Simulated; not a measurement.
# Mg started in the widest void in zincblende AlN, 65 atoms, charge +2

How high is the barrier for this jump? The start is relaxed, a band joins it to the far end, and PBEsol and HSE06 are the levels used.

All numbers are computed with an electronic-structure code (PAW, plane waves).

### 1 The starting cell

65 atoms (32 Al, 32 N, 1 Mg); a = 8.755 Å, b = 8.755 Å, c = 8.755 Å, α = 90.00°, β = 90.00°, γ = 90.00°. All atoms were shaken off their sites by about 0.02 Å along each axis. Defect site 1: (0.375, 0.375, 0.375).

Plan of the steps: (2) PBEsol relaxation at the single k point (¼, ¼, ¼), on 1 × NVIDIA GB200 with 8 threads of Arm Neoverse-V2; (3) HSE06 single point at the single k point (¼, ¼, ¼), on 1 × NVIDIA GB200 with 8 threads of Arm Neoverse-V2; (4) PBEsol band at the single k point (¼, ¼, ¼), on 1 × NVIDIA GB200 with 8 threads of Arm Neoverse-V2; (5) HSE06 single point at the single k point (¼, ¼, ¼), on 1 × NVIDIA GB200 with 8 threads of Arm Neoverse-V2.

### 2 Relaxing the atoms with PBEsol

Contents of in.yaml:

```yaml
crystal:
  lattice:
    - [8.755444, 0.000000, 0.000000]
    - [0.000000, 8.755444, 0.000000]
    - [0.000000, 0.000000, 8.755444]
  atoms:
    - { symbol: Al, position: [0.000076, 0.000032, 0.000276] }
    - { symbol: Al, position: [0.002261, 0.998456, 0.503224] }
    - { symbol: Al, position: [0.999658, 0.501298, 0.999280] }
    - { symbol: Al, position: [0.999489, 0.496945, 0.499332] }
    - { symbol: Al, position: [0.500617, 0.998927, 0.007608] }
    - { symbol: Al, position: [0.502891, 0.997796, 0.498420] }
    - { symbol: Al, position: [0.499479, 0.496893, 0.003390] }
    - { symbol: Al, position: [0.498344, 0.499940, 0.500862] }
    - { symbol: Al, position: [0.250713, 0.249924, 0.000594] }
    - { symbol: Al, position: [0.249491, 0.251947, 0.497273] }
    - { symbol: Al, position: [0.248166, 0.751495, 0.997683] }
    - { symbol: Al, position: [0.253201, 0.747722, 0.499986] }
    - { symbol: Al, position: [0.748246, 0.249834, 0.001357] }
    - { symbol: Al, position: [0.742869, 0.249336, 0.500489] }
    - { symbol: Al, position: [0.744685, 0.748288, 0.001626] }
    - { symbol: Al, position: [0.748524, 0.754399, 0.497024] }
    - { symbol: Al, position: [0.246593, 0.997934, 0.250099] }
    - { symbol: Al, position: [0.251693, 0.999408, 0.748698] }
    - { symbol: Al, position: [0.249498, 0.501261, 0.255556] }
    - { symbol: Al, position: [0.248585, 0.499368, 0.750502] }
    - { symbol: Al, position: [0.758133, 0.998513, 0.252101] }
    - { symbol: Al, position: [0.747056, 0.997767, 0.753300] }
    - { symbol: Al, position: [0.751001, 0.499212, 0.249774] }
    - { symbol: Al, position: [0.753809, 0.496794, 0.749179] }
    - { symbol: Al, position: [0.999260, 0.247909, 0.248716] }
    - { symbol: Al, position: [0.996047, 0.255070, 0.750194] }
    - { symbol: Al, position: [0.998576, 0.753650, 0.248634] }
    - { symbol: Al, position: [0.998159, 0.749982, 0.751225] }
    - { symbol: Al, position: [0.500865, 0.247553, 0.247528] }
    - { symbol: Al, position: [0.500783, 0.248680, 0.749018] }
    - { symbol: Al, position: [0.499834, 0.749499, 0.252244] }
    - { symbol: Al, position: [0.497652, 0.751166, 0.754510] }
    - { symbol: N, position: [0.128594, 0.122070, 0.123538] }
    - { symbol: N, position: [0.125036, 0.124235, 0.625103] }
    - { symbol: N, position: [0.123278, 0.628545, 0.120306] }
    - { symbol: N, position: [0.125186, 0.620266, 0.626876] }
    - { symbol: N, position: [0.625647, 0.122018, 0.124866] }
    - { symbol: N, position: [0.623997, 0.123864, 0.623230] }
    - { symbol: N, position: [0.622073, 0.627644, 0.120732] }
    - { symbol: N, position: [0.622860, 0.625658, 0.625823] }
    - { symbol: N, position: [0.376793, 0.372473, 0.125658] }
    - { symbol: N, position: [0.371255, 0.375577, 0.622868] }
    - { symbol: N, position: [0.376628, 0.878442, 0.128368] }
    - { symbol: N, position: [0.371050, 0.874252, 0.625646] }
    - { symbol: N, position: [0.875064, 0.374644, 0.126598] }
    - { symbol: N, position: [0.876697, 0.375020, 0.626320] }
    - { symbol: N, position: [0.873736, 0.876602, 0.130773] }
    - { symbol: N, position: [0.874874, 0.876860, 0.621030] }
    - { symbol: N, position: [0.374849, 0.125806, 0.374085] }
    - { symbol: N, position: [0.376055, 0.124087, 0.873223] }
    - { symbol: N, position: [0.375558, 0.621204, 0.370210] }
    - { symbol: N, position: [0.375595, 0.627157, 0.874178] }
    - { symbol: N, position: [0.878253, 0.122134, 0.379226] }
    - { symbol: N, position: [0.874251, 0.127915, 0.874030] }
    - { symbol: N, position: [0.873287, 0.629148, 0.374511] }
    - { symbol: N, position: [0.876191, 0.627892, 0.875957] }
    - { symbol: N, position: [0.126043, 0.377701, 0.374902] }
    - { symbol: N, position: [0.125786, 0.375767, 0.876671] }
    - { symbol: N, position: [0.131475, 0.877522, 0.375754] }
    - { symbol: N, position: [0.122183, 0.874642, 0.877429] }
    - { symbol: N, position: [0.622866, 0.375923, 0.376711] }
    - { symbol: N, position: [0.626990, 0.375113, 0.873863] }
    - { symbol: N, position: [0.624248, 0.874935, 0.377777] }
    - { symbol: N, position: [0.624104, 0.876311, 0.875731] }
    - { symbol: Mg, position: [0.373052, 0.375416, 0.381693] }
  symmetry: { detect: false }
kpoints:
  mp_grid: { grid: [1, 1, 1], shift: [0.25, 0.25, 0.25] }
hamiltonian:
  xc: pbesol
total_charge: 2
scf:
  occupations: { method: fermi_dirac, width: 0.01 }
relax:
  f_tol: 0.03
  max_steps: 80
  escape_saddle: false
  adjacent_minimum: "off"
output:
  forces: true
  eigenvalues: true
  populations: true
  charged_corrections: { epsilon: 8.5 }
```

Started as:

```sh
dft run in.yaml --threads 8 --pin off --max-ram 118750MiB --runs-dir r --events-out ev --progress --plain --backend cuda --devices 0, --max-vram 170GiB
```

Only the run's report was kept, not its log:

| item | value |
| --- | --- |
| plane waves | 13205 |
| k points | 1 |
| bands | 197 |
| electrons | 264 |
| SCF iterations of the last step | 5 |
| free energy (eV) | -30914.5799 |
| E at zero smearing (eV) | -30914.5799 |
| Fermi energy (eV) | 8.986 |
| largest force (eV/Å) | 0.018 on atom 21 |
| monopole term (eV) | 1.098 |

It took 3.4 s on 1 × NVIDIA GB200 with 8 threads of Arm Neoverse-V2, shared host; peak host memory 1.7 GiB.

Step by step:

| accepted step | energy change (eV) | largest force component (eV/Å) | SCF cycles |
| --- | --- | --- | --- |
| 1 | 0.000 | 8.550 | 6 |
| 2 | -6.740 | 3.373 | 6 |
| 3 | -8.015 | 0.377 | 6 |
| 4 | -8.061 | 0.060 | 5 |
| 5 | -8.063 | 0.017 | 5 |

Largest shifts, less the median shift:

| atom | shift (Å) | dx | dy | dz |
| --- | --- | --- | --- | --- |
| Al10 | 0.322 | -0.171 | -0.189 | 0.197 |
| Al19 | 0.317 | -0.173 | 0.156 | -0.216 |
| Al8 | 0.309 | 0.185 | 0.175 | 0.175 |
| Al29 | 0.265 | 0.158 | -0.155 | -0.146 |
| N40 | 0.177 | 0.116 | 0.092 | 0.097 |
| N34 | 0.162 | -0.095 | -0.087 | 0.098 |
| N37 | 0.142 | 0.088 | -0.069 | -0.088 |
| N35 | 0.113 | -0.080 | 0.063 | -0.047 |

Neighbours of the placed atom Mg65, before and after:

| atom | before (Å) | after (Å) | own shift (Å) |
| --- | --- | --- | --- |
| N61 | 2.188 | 2.121 | 0.048 |
| N51 | 2.154 | 2.123 | 0.056 |
| N42 | 2.112 | 2.125 | 0.052 |
| N41 | 2.242 | 2.125 | 0.068 |
| N49 | 2.187 | 2.127 | 0.059 |
| N57 | 2.164 | 2.129 | 0.059 |
| Al8 | 1.866 | 2.193 | 0.308 |
| Al29 | 1.971 | 2.194 | 0.266 |

Top filled level 6.986 eV, lowest empty level 10.986 eV: 4.00 eV apart at the single k point (¼, ¼, ¼).

### 3 HSE06 single point

Contents of in.yaml:

```yaml
crystal:
  lattice:
    - [8.755444, 0.000000, 0.000000]
    - [0.000000, 8.755444, 0.000000]
    - [0.000000, 0.000000, 8.755444]
  atoms:
    - { symbol: Al, position: [0.999309, 0.999551, 0.000072] }
    - { symbol: Al, position: [0.995485, 0.995733, 0.500390] }
    - { symbol: Al, position: [0.995403, 0.499909, 0.996171] }
    - { symbol: Al, position: [0.000112, 0.500897, 0.501359] }
    - { symbol: Al, position: [0.499681, 0.995643, 0.996095] }
    - { symbol: Al, position: [0.500606, 0.000402, 0.501387] }
    - { symbol: Al, position: [0.500598, 0.500814, 0.000917] }
    - { symbol: Al, position: [0.519491, 0.519900, 0.520616] }
    - { symbol: Al, position: [0.248619, 0.248814, 0.000757] }
    - { symbol: Al, position: [0.229950, 0.230341, 0.519518] }
    - { symbol: Al, position: [0.249526, 0.754040, 0.996208] }
    - { symbol: Al, position: [0.248724, 0.749462, 0.501363] }
    - { symbol: Al, position: [0.753838, 0.249744, 0.996171] }
    - { symbol: Al, position: [0.749249, 0.249008, 0.501355] }
    - { symbol: Al, position: [0.749913, 0.750128, 0.000221] }
    - { symbol: Al, position: [0.753966, 0.754213, 0.500533] }
    - { symbol: Al, position: [0.248595, 0.000266, 0.249305] }
    - { symbol: Al, position: [0.249480, 0.995752, 0.754481] }
    - { symbol: Al, position: [0.229724, 0.519058, 0.230670] }
    - { symbol: Al, position: [0.248702, 0.500877, 0.749951] }
    - { symbol: Al, position: [0.753810, 0.995620, 0.250310] }
    - { symbol: Al, position: [0.749916, 0.999709, 0.750579] }
    - { symbol: Al, position: [0.749073, 0.500803, 0.249506] }
    - { symbol: Al, position: [0.753981, 0.500001, 0.754758] }
    - { symbol: Al, position: [0.000017, 0.248834, 0.249297] }
    - { symbol: Al, position: [0.995550, 0.249752, 0.754498] }
    - { symbol: Al, position: [0.995470, 0.754008, 0.250296] }
    - { symbol: Al, position: [0.999473, 0.750143, 0.750613] }
    - { symbol: Al, position: [0.518932, 0.229849, 0.230620] }
    - { symbol: Al, position: [0.500624, 0.248974, 0.749895] }
    - { symbol: Al, position: [0.500554, 0.749371, 0.249508] }
    - { symbol: Al, position: [0.499780, 0.754245, 0.754743] }
    - { symbol: N, position: [0.124720, 0.124945, 0.125346] }
    - { symbol: N, position: [0.114127, 0.114331, 0.636068] }
    - { symbol: N, position: [0.114057, 0.635750, 0.114650] }
    - { symbol: N, position: [0.124836, 0.625139, 0.625550] }
    - { symbol: N, position: [0.635627, 0.114170, 0.114603] }
    - { symbol: N, position: [0.624933, 0.125044, 0.625541] }
    - { symbol: N, position: [0.624897, 0.625123, 0.125470] }
    - { symbol: N, position: [0.636044, 0.636221, 0.636655] }
    - { symbol: N, position: [0.374817, 0.374950, 0.132773] }
    - { symbol: N, position: [0.374817, 0.375082, 0.618165] }
    - { symbol: N, position: [0.374907, 0.875108, 0.126094] }
    - { symbol: N, position: [0.374938, 0.875079, 0.624887] }
    - { symbol: N, position: [0.874859, 0.375113, 0.126099] }
    - { symbol: N, position: [0.874914, 0.375144, 0.624892] }
    - { symbol: N, position: [0.874856, 0.875014, 0.124473] }
    - { symbol: N, position: [0.874961, 0.875148, 0.626549] }
    - { symbol: N, position: [0.374837, 0.132396, 0.375424] }
    - { symbol: N, position: [0.374912, 0.125674, 0.875479] }
    - { symbol: N, position: [0.374772, 0.617772, 0.375496] }
    - { symbol: N, position: [0.374933, 0.624449, 0.875505] }
    - { symbol: N, position: [0.874888, 0.125694, 0.375513] }
    - { symbol: N, position: [0.874860, 0.124028, 0.875404] }
    - { symbol: N, position: [0.874871, 0.624442, 0.375545] }
    - { symbol: N, position: [0.874934, 0.626179, 0.875556] }
    - { symbol: N, position: [0.132183, 0.375066, 0.375410] }
    - { symbol: N, position: [0.125481, 0.375114, 0.875523] }
    - { symbol: N, position: [0.125488, 0.875093, 0.375519] }
    - { symbol: N, position: [0.123824, 0.875052, 0.875435] }
    - { symbol: N, position: [0.617595, 0.374992, 0.375507] }
    - { symbol: N, position: [0.624240, 0.375115, 0.875495] }
    - { symbol: N, position: [0.624221, 0.875086, 0.375570] }
    - { symbol: N, position: [0.626003, 0.875123, 0.875534] }
    - { symbol: Mg, position: [0.375302, 0.375342, 0.375498] }
  symmetry: { detect: false }
kpoints:
  mp_grid: { grid: [1, 1, 1], shift: [0.25, 0.25, 0.25] }
hamiltonian:
  xc: hse06
total_charge: 2
scf:
  occupations: { method: fermi_dirac, width: 0.01 }
output:
  forces: true
  eigenvalues: true
  populations: true
  charged_corrections: { epsilon: 8.5 }
  eigenstates: { kpoints: [[0.25, 0.25, 0.25]], e_range: [-6.0, 6.0], localisation: true }
```

Started as:

```sh
dft run in.yaml --threads 8 --pin off --max-ram 118750MiB --runs-dir r --events-out ev --progress --plain --backend cuda --devices 0, --max-vram 170GiB
```

From the report of the run (the log itself wasn't saved):

| item | value |
| --- | --- |
| plane waves | 13205 |
| k points | 1 |
| bands | 197 |
| electrons | 264 |
| SCF iterations | 16 |
| outer exchange loops | 2 |
| free energy (eV) | -31526.2188 |
| E at zero smearing (eV) | -31526.2188 |
| Fermi energy (eV) | 8.837 |
| largest force (eV/Å) | 0.227 on atom 40 |
| monopole term (eV) | 1.098 |

Wall time 7.9 s (1 × NVIDIA GB200 with 8 threads of Arm Neoverse-V2, shared host); peak host memory 2.5 GiB.

Spacing of the frontier levels at the single k point (¼, ¼, ¼): 5.39 eV (6.142 to 11.533 eV).

The states next to the gap (eigenstates.tsv), from the top filled level:

| level (eV) | spin | filling | atoms sharing it | main element | its share | largest atom |
| --- | --- | --- | --- | --- | --- | --- |
| -0.17 | both | 2.00 | 32.3 | N | 0.85 | – |
| -0.16 | both | 2.00 | 32.2 | N | 0.85 | – |
| -0.15 | both | 2.00 | 35.1 | N | 0.85 | – |
| 0.00 | both | 2.00 | 36.8 | N | 0.86 | – |
| 0.00 | both | 2.00 | 36.8 | N | 0.86 | – |
| 5.39 | both | 0.00 | 53.1 | Al | 0.64 | – |
| 5.39 | both | 0.00 | 53.1 | Al | 0.64 | – |
| 5.44 | both | 0.00 | 58.9 | Al | 0.63 | – |

On these atoms HSE06 leaves forces up to 0.23 eV/Å (on N40), as they were relaxed at another level of theory (and may have been on other k points).

### 4 The band

in.yaml, as its differences from that of step 3:

```diff
@@ -75,3 +75,3 @@
 hamiltonian:
-  xc: hse06
+  xc: pbesol
 total_charge: 2
@@ -79,7 +79,72 @@
   occupations: { method: fermi_dirac, width: 0.01 }
-output:
-  forces: true
-  eigenvalues: true
-  populations: true
-  charged_corrections: { epsilon: 8.5 }
-  eigenstates: { kpoints: [[0.25, 0.25, 0.25]], e_range: [-6.0, 6.0], localisation: true }
+neb:
+  images: 5
+  f_tol: 0.06
+  max_iterations: 90
+  relax_end_points: true
+  final_atoms:
+    - { symbol: Al, position: [0.999309, 0.999551, 0.000072] }
+    - { symbol: Al, position: [0.995485, 0.995733, 0.500390] }
+    - { symbol: Al, position: [0.995403, 0.499909, 0.996171] }
+    - { symbol: Al, position: [0.000112, 0.500897, 0.501359] }
+    - { symbol: Al, position: [0.499681, 0.995643, 0.996095] }
+    - { symbol: Al, position: [0.500606, 0.000402, 0.501387] }
+    - { symbol: Al, position: [0.500598, 0.500814, 0.000917] }
+    - { symbol: Al, position: [0.519491, 0.519900, 0.520616] }
+    - { symbol: Al, position: [0.248619, 0.248814, 0.000757] }
+    - { symbol: Al, position: [0.229950, 0.230341, 0.519518] }
+    - { symbol: Al, position: [0.249526, 0.754040, 0.996208] }
+    - { symbol: Al, position: [0.248724, 0.749462, 0.501363] }
+    - { symbol: Al, position: [0.753838, 0.249744, 0.996171] }
+    - { symbol: Al, position: [0.749249, 0.249008, 0.501355] }
+    - { symbol: Al, position: [0.749913, 0.750128, 0.000221] }
+    - { symbol: Al, position: [0.753966, 0.754213, 0.500533] }
+    - { symbol: Al, position: [0.248595, 0.000266, 0.249305] }
+    - { symbol: Al, position: [0.249480, 0.995752, 0.754481] }
+    - { symbol: Al, position: [0.229724, 0.519058, 0.230670] }
+    - { symbol: Al, position: [0.248702, 0.500877, 0.749951] }
+    - { symbol: Al, position: [0.753810, 0.995620, 0.250310] }
+    - { symbol: Al, position: [0.749916, 0.999709, 0.750579] }
+    - { symbol: Al, position: [0.749073, 0.500803, 0.249506] }
+    - { symbol: Al, position: [0.753981, 0.500001, 0.754758] }
+    - { symbol: Al, position: [0.000017, 0.248834, 0.249297] }
+    - { symbol: Al, position: [0.995550, 0.249752, 0.754498] }
+    - { symbol: Al, position: [0.995470, 0.754008, 0.250296] }
+    - { symbol: Al, position: [0.999473, 0.750143, 0.750613] }
+    - { symbol: Al, position: [0.518932, 0.229849, 0.230620] }
+    - { symbol: Al, position: [0.500624, 0.248974, 0.749895] }
+    - { symbol: Al, position: [0.500554, 0.749371, 0.249508] }
+    - { symbol: Al, position: [0.499780, 0.754245, 0.754743] }
+    - { symbol: N, position: [0.124720, 0.124945, 0.125346] }
+    - { symbol: N, position: [0.114127, 0.114331, 0.636068] }
+    - { symbol: N, position: [0.114057, 0.635750, 0.114650] }
+    - { symbol: N, position: [0.124836, 0.625139, 0.625550] }
+    - { symbol: N, position: [0.635627, 0.114170, 0.114603] }
+    - { symbol: N, position: [0.624933, 0.125044, 0.625541] }
+    - { symbol: N, position: [0.624897, 0.625123, 0.125470] }
+    - { symbol: N, position: [0.636044, 0.636221, 0.636655] }
+    - { symbol: N, position: [0.374817, 0.374950, 0.132773] }
+    - { symbol: N, position: [0.374817, 0.375082, 0.618165] }
+    - { symbol: N, position: [0.374907, 0.875108, 0.126094] }
+    - { symbol: N, position: [0.374938, 0.875079, 0.624887] }
+    - { symbol: N, position: [0.874859, 0.375113, 0.126099] }
+    - { symbol: N, position: [0.874914, 0.375144, 0.624892] }
+    - { symbol: N, position: [0.874856, 0.875014, 0.124473] }
+    - { symbol: N, position: [0.874961, 0.875148, 0.626549] }
+    - { symbol: N, position: [0.374837, 0.132396, 0.375424] }
+    - { symbol: N, position: [0.374912, 0.125674, 0.875479] }
+    - { symbol: N, position: [0.374772, 0.617772, 0.375496] }
+    - { symbol: N, position: [0.374933, 0.624449, 0.875505] }
+    - { symbol: N, position: [0.874888, 0.125694, 0.375513] }
+    - { symbol: N, position: [0.874860, 0.124028, 0.875404] }
+    - { symbol: N, position: [0.874871, 0.624442, 0.375545] }
+    - { symbol: N, position: [0.874934, 0.626179, 0.875556] }
+    - { symbol: N, position: [0.132183, 0.375066, 0.375410] }
+    - { symbol: N, position: [0.125481, 0.375114, 0.875523] }
+    - { symbol: N, position: [0.125488, 0.875093, 0.375519] }
+    - { symbol: N, position: [0.123824, 0.875052, 0.875435] }
+    - { symbol: N, position: [0.617595, 0.374992, 0.375507] }
+    - { symbol: N, position: [0.624240, 0.375115, 0.875495] }
+    - { symbol: N, position: [0.624221, 0.875086, 0.375570] }
+    - { symbol: N, position: [0.626003, 0.875123, 0.875534] }
+    - { symbol: Mg, position: [0.500302, 0.500342, 0.250498] }
```

Started as:

```sh
dft run in.yaml --threads 8 --pin off --max-ram 118750MiB --runs-dir r --events-out ev --progress --plain --backend cuda --devices 0, --max-vram 170GiB
```

Only the run's report was kept, not its log:

| item | value |
| --- | --- |
| plane waves | 13205 |
| k points | 1 |
| bands | 197 |
| electrons | 264 |
| SCF iterations of the last step | 6 |
| free energy (eV) | -30913.6175 |
| E at zero smearing (eV) | -30913.6175 |
| Fermi energy (eV) | 8.969 |
| largest force (eV/Å) | 0.035 on atom 41 |

It took 16 s on 1 × NVIDIA GB200 with 8 threads of Arm Neoverse-V2, shared host; peak host memory 2 GiB.

Images of the final band:

| image | path (Å) | energy (eV) | Mg65: x | y | z (Å) |
| --- | --- | --- | --- | --- | --- |
| 0 | 0.00 | 0.000 | 3.286 | 3.286 | 3.288 |
| 1 | 0.34 | 0.220 | 3.417 | 3.419 | 3.157 |
| 2 | 0.68 | 0.700 | 3.580 | 3.582 | 2.993 |
| 3 | 1.02 | 0.962 | 3.761 | 3.762 | 2.812 |
| 4 | 1.46 | 0.393 | 3.998 | 4.000 | 2.573 |
| 5 | 1.89 | -0.762 | 4.220 | 4.222 | 2.350 |
| 6 | 2.33 | -1.205 | 4.376 | 4.378 | 2.193 |

At the highest image the nearest atoms to Mg65 are N61 at 1.89 Å, N51 at 1.89 Å, N41 at 1.89 Å, Al8 at 2.20 Å, Al29 at 2.20 Å.

The barrier read from these images is 0.96 eV, at the single k point (¼, ¼, ¼) in a cell of 65 atoms.

(Continued in part 2 of 2.)
